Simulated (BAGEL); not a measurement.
**TiF4 (SMILES [F][Ti]([F])([F])[F]) at B3LYP/def2-SVP (density fitting with qzvpp-jkfit)**

Aim: the energy change on altering one bond length of TiF4 at B3LYP/def2-SVP (density fitting with qzvpp-jkfit), from 2 runs. 

The calculation is run with BAGEL 1.2.2.

6 further runs of the same task are left out: 6 that didn't finish.

### 1 The structure to begin with

TiF4 has 5 atoms, charge 0, and is taken as a singlet. As SMILES, `[F][Ti]([F])([F])[F]`. Geometry: relaxed at PBE0-D4/def2-TZVP.

Bond lengths: F1–Ti2 1.740 Å, Ti2–F3 1.740 Å, Ti2–F4 1.740 Å, Ti2–F5 1.740 Å. Angles: F1–Ti2–F3 109.5°, F1–Ti2–F4 109.5°, F1–Ti2–F5 109.5°, F3–Ti2–F4 109.5°, F3–Ti2–F5 109.5°, F4–Ti2–F5 109.5°.

### 2 A single-point energy at B3LYP/def2-SVP (density fitting with qzvpp-jkfit)

Contents of job.json:

```json
{ "bagel" : [

{
  "title" : "molecule",
  "basis" : "svp",
  "df_basis" : "qzvpp-jkfit",
  "angstrom" : "true",
  "geometry" : [
    { "atom" : "F", "xyz" : [    0.175050,   -0.756690,    1.556510 ] },
    { "atom" : "Ti", "xyz" : [   -0.000010,    0.000040,    0.000020 ] },
    { "atom" : "F", "xyz" : [   -1.250130,    1.207040,    0.079520 ] },
    { "atom" : "F", "xyz" : [   -0.427660,   -1.200750,   -1.183680 ] },
    { "atom" : "F", "xyz" : [    1.502740,    0.750380,   -0.452370 ] }
  ]
},
{
  "title" : "ks",
  "xc_func" : "b3lyp"
},
{
  "title" : "print",
  "file" : "orbitals.molden",
  "orbitals" : "true"
}

]}
```

Run with:

```bash
$ BAGEL_NUM_THREADS=1 BAGEL job.json > job.out
```

The log of the run:

```text
* using 1 threads per process

  ===============================================================
  ===============================================================

  *** Geometry ***

  { "atom" : "F", "xyz" : [      0.330797,     -1.429937,      2.941378 ] },
  { "atom" : "Ti", "xyz" : [     -0.000019,      0.000076,      0.000038 ] },
  { "atom" : "F", "xyz" : [     -2.362403,      2.280975,      0.150271 ] },
  { "atom" : "F", "xyz" : [     -0.808160,     -2.269089,     -2.236831 ] },
  { "atom" : "F", "xyz" : [      2.839767,      1.418013,     -0.854855 ] },

  Number of auxiliary basis functions:      572

  Since a DF basis is specified, we compute 2- and 3-index integrals:
    o Being stored without compression. Storage requirement is 0.035 GB

  Number of basis functions:       87
  Number of electrons      :       58

    * METHOD: MOLECULE                             0.42

  *** Kohn-Sham DFT ***

    * Removing 8272 points whose weight is below 1.00e-10
    * Grid points: 66258

  === Nuclear Repulsion ===
   331.4691484479

       - DIIS with orbital gradients will be used.

  === KS iteration (b3lyp / svp) ===
      0      -1205.98655991          0.16013563           0.30
      1      -1202.11585117          0.18559504           0.27
      2      -1152.88413529          0.30866122           0.25
      3      -1227.57471619          0.14167461           0.25
      4      -1246.24290858          0.05702437           0.25
      5      -1248.26659223          0.02676608           0.30
      6      -1248.70119758          0.00585759           0.37
      7      -1248.70235009          0.00582255           0.37
      8      -1248.71565833          0.00334670           0.31
      9      -1248.72114035          0.00095557           0.26
     10      -1248.72157676          0.00038749           0.25
     11      -1248.72165953          0.00008532           0.26
     12      -1248.72166418          0.00000865           0.25
     13      -1248.72166420          0.00000509           0.25
     14      -1248.72166420          0.00000646           0.24
     15      -1248.72166421          0.00000400           0.27
     16      -1248.72166422          0.00000092           0.33
     17      -1248.72166422          0.00000053           0.26
     18      -1248.72166422          0.00000015           0.32
     19      -1248.72166422          0.00000004           0.27
     20      -1248.72166422          0.00000005           0.26
     21      -1248.72166422          0.00000003           0.25
     22      -1248.72166422          0.00000002           0.26
     23      -1248.72166422          0.00000001           0.34
    * SCF iteration converged.

    * Permanent dipole moment:
           (    0.000013,    -0.000105,    -0.000056) a.u.

    * METHOD: KS                                   7.09

    * METHOD: PRINT                                0.01

  ===============================================================
```

It took 7.8 s on 1 thread of Intel Xeon 6975P-C (Granite Rapids), shared host; peak memory 0.33 GiB.

### 3 The distorted shape, same level

Contents of calc.json:

```json
{ "bagel": [

{
  "title": "molecule",
  "basis": "svp",
  "df_basis": "qzvpp-jkfit",
  "angstrom": true,
  "geometry": [
    { "atom": "F", "xyz": [    0.239186,   -0.576604,    1.734033 ] },
    { "atom": "Ti", "xyz": [    0.064126,    0.180126,    0.177543 ] },
    { "atom": "F", "xyz": [   -1.185994,    1.387126,    0.257043 ] },
    { "atom": "F", "xyz": [   -0.427660,   -1.200750,   -1.183680 ] },
    { "atom": "F", "xyz": [    1.566876,    0.930466,   -0.274847 ] }
  ]
},
{
  "title": "ks",
  "xc_func": "b3lyp"
},
{
  "title": "print",
  "file": "orbitals.molden",
  "orbitals": true
}

]}
```

Run with:

```bash
$ BAGEL_NUM_THREADS=1 BAGEL calc.json > calc.out
```

The log of the run:

```text
* using 1 threads per process

  ===============================================================
  ===============================================================

  *** Geometry ***

  { "atom" : "F", "xyz" : [      0.451996,     -1.089624,      3.276847 ] },
  { "atom" : "Ti", "xyz" : [      0.121181,      0.340389,      0.335508 ] },
  { "atom" : "F", "xyz" : [     -2.241204,      2.621288,      0.485741 ] },
  { "atom" : "F", "xyz" : [     -0.808160,     -2.269089,     -2.236831 ] },
  { "atom" : "F", "xyz" : [      2.960967,      1.758326,     -0.519386 ] },

  Number of auxiliary basis functions:      572

  Since a DF basis is specified, we compute 2- and 3-index integrals:
    o Being stored without compression. Storage requirement is 0.035 GB

  Number of basis functions:       87
  Number of electrons      :       58

    * METHOD: MOLECULE                             0.23

  *** Kohn-Sham DFT ***

    * Removing 8003 points whose weight is below 1.00e-10
    * Grid points: 66527

  === Nuclear Repulsion ===
   320.4049655069

       - DIIS with orbital gradients will be used.

  === KS iteration (b3lyp / svp) ===
      0      -1192.09077449          0.15605090           0.29
      1      -1152.68846980          0.24396004           0.31
      2      -1198.53454903          0.14359855           0.28
      3      -1234.60848751          0.12387619           0.27
      4      -1247.27330196          0.04197681           0.27
      5      -1247.64126997          0.04470987           0.27
      6      -1248.45561887          0.01763819           0.26
      7      -1248.50954001          0.01880172           0.27
      8      -1248.62500881          0.01105509           0.27
      9      -1248.69048675          0.00276088           0.27
     10      -1248.69375396          0.00142932           0.27
     11      -1248.69460386          0.00059800           0.26
     12      -1248.69473394          0.00040062           0.26
     13      -1248.69477278          0.00029241           0.27
     14      -1248.69481334          0.00011987           0.32
     15      -1248.69482255          0.00001257           0.27
     16      -1248.69482212          0.00003081           0.31
     17      -1248.69482264          0.00000253           0.27
     18      -1248.69482264          0.00000044           0.27
     19      -1248.69482264          0.00000034           0.27
     20      -1248.69482264          0.00000018           0.27
     21      -1248.69482264          0.00000009           0.26
     22      -1248.69482264          0.00000007           0.26
     23      -1248.69482264          0.00000002           0.31
     24      -1248.69482264          0.00000001           0.26
    * SCF iteration converged.

    * Permanent dipole moment:
           (   -0.125206,    -0.351718,    -0.346649) a.u.

    * METHOD: KS                                   7.14

    * METHOD: PRINT                                0.01

  ===============================================================
```

Wall time 7.8 s (1 thread of Intel Xeon 6975P-C (Granite Rapids), shared host); peak memory 0.33 GiB.

### 4 Outcome

At B3LYP/def2-SVP (density fitting with qzvpp-jkfit):

| quantity | value |
| --- | --- |
| first shape: total energy | -1248.72166 Eh |
| first shape: dipole moment | 0.00 D |
| first shape: HOMO energy | -11.88 eV |
| first shape: LUMO energy | -3.35 eV |
| first shape: HOMO–LUMO gap | 8.52 eV |
| distorted shape: total energy | -1248.69482 Eh |
| distorted shape: dipole moment | 1.29 D |
| distorted shape: HOMO energy | -10.57 eV |
| distorted shape: LUMO energy | -4.10 eV |
| distorted shape: HOMO–LUMO gap | 6.47 eV |
| energy change with the Ti2–F4 bond stretched from 1.740 to 2.000 Å | 0.730 eV |

With the Ti2–F4 bond stretched from 1.740 to 2.000 Å the energy rises by 0.73 eV (16.8 kcal/mol). The first shape isn't relaxed at this level, so the change isn't measured from a minimum.
